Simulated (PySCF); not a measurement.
# BBrFH2: the cost of one run

The runs use PySCF 2.14.0; levels as typed in each script, gas phase, geometry from GFN2-xTB.

## (1) Where the work starts

5 atoms, charge -1, spin multiplicity 1.

Bond lengths: F1–B2 1.400 Å, B2–Br3 2.043 Å, B2–H4 1.212 Å, B2–H5 1.212 Å. Angles: F1–B2–Br3 108.4°, F1–B2–H4 110.2°, F1–B2–H5 110.2°, Br3–B2–H4 107.1°, Br3–B2–H5 107.1°, H4–B2–H5 113.5°.

As a file:

```xyz
5
BBrFH2
F     2.0256    0.4593    0.0000
B     1.1619   -0.6423    0.0000
Br   -0.7617    0.0474    0.0000
H     1.3092   -1.2904   -1.0136
H     1.3091   -1.2905    1.0136
```

## (2) Localised orbitals (HF/cc-pvtz)

Input file input.py:

```python
import numpy as np
from pyscf import gto, scf, dft, lo
from pyscf.data.elements import chemcore

def solve(mol, dm0=None, hcore=None):
    mf = scf.UHF(mol) if mol.spin else scf.RHF(mol)
    mf = mf.density_fit(auxbasis='def2-universal-jkfit')
    mf.conv_tol, mf.max_cycle = 1e-8, 80
    if hcore is not None:
        mf.get_hcore = lambda *args: hcore
    mf.kernel(dm0)
    if not mf.converged:
        mf = mf.newton().run(mf.mo_coeff, mf.mo_occ, max_cycle=30)
    assert mf.converged, 'SCF not converged'
    return mf

mol = gto.M(atom='''
F      2.02564     0.45929     0.00001
B      1.16190    -0.64228     0.00000
Br    -0.76167     0.04739     0.00000
H      1.30916    -1.29036    -1.01360
H      1.30911    -1.29045     1.01356
''', basis='cc-pvtz', charge=-1, spin=0, verbose=4)
mf = solve(mol)
occ_all = mf.mo_coeff[:, mf.mo_occ > 0]
occ = occ_all[:, chemcore(mol):]
bo = lo.Boys(mol, occ)
loc = bo.kernel()
for _ in range(5):
    new, stable = bo.stability(return_status=True)
    if stable:
        break
    loc = bo.kernel(new)
fock, s = mf.get_fock(), mf.get_ovlp()
ortho = lo.orth_ao(mol, 'meta_lowdin')
labels = mol.ao_labels(fmt=None)
vir = loc[:, :0]
both = np.hstack([loc, vir])
p = (ortho.T @ s @ both) ** 2
pop = np.array([p[[l[0] == a for l in labels]].sum(0) for a in range(mol.natm)])
spd = np.array([[p[[l[0] == a and l[2][-1] == k for l in labels]].sum(0) for k in 'spd'] for a in range(mol.natm)])
eps = np.einsum('pi,pq,qi->i', both, fock, both)
for i in np.argsort(eps):
    top = np.argsort(-pop[:, i])[:3]
    print('%3d %s %9.4f Eh ' % (i + 1, 'occ' if i < loc.shape[1] else 'vir', eps[i]), '  '.join('%s%d %.3f' % (mol.atom_symbol(a), a + 1, pop[a, i]) for a in top))
np.savez('result.npz', c=both, nocc=loc.shape[1], pop=pop, spd=spd, eps=eps, e=mf.e_tot)
```

The run is started by

```bash
OMP_NUM_THREADS=1 python input.py
```

Q: Estimate wall time and peak memory on 1 thread of Intel Xeon at 2.70GHz, shared host.

About 2.4 s, with a peak of 0.17 GiB.
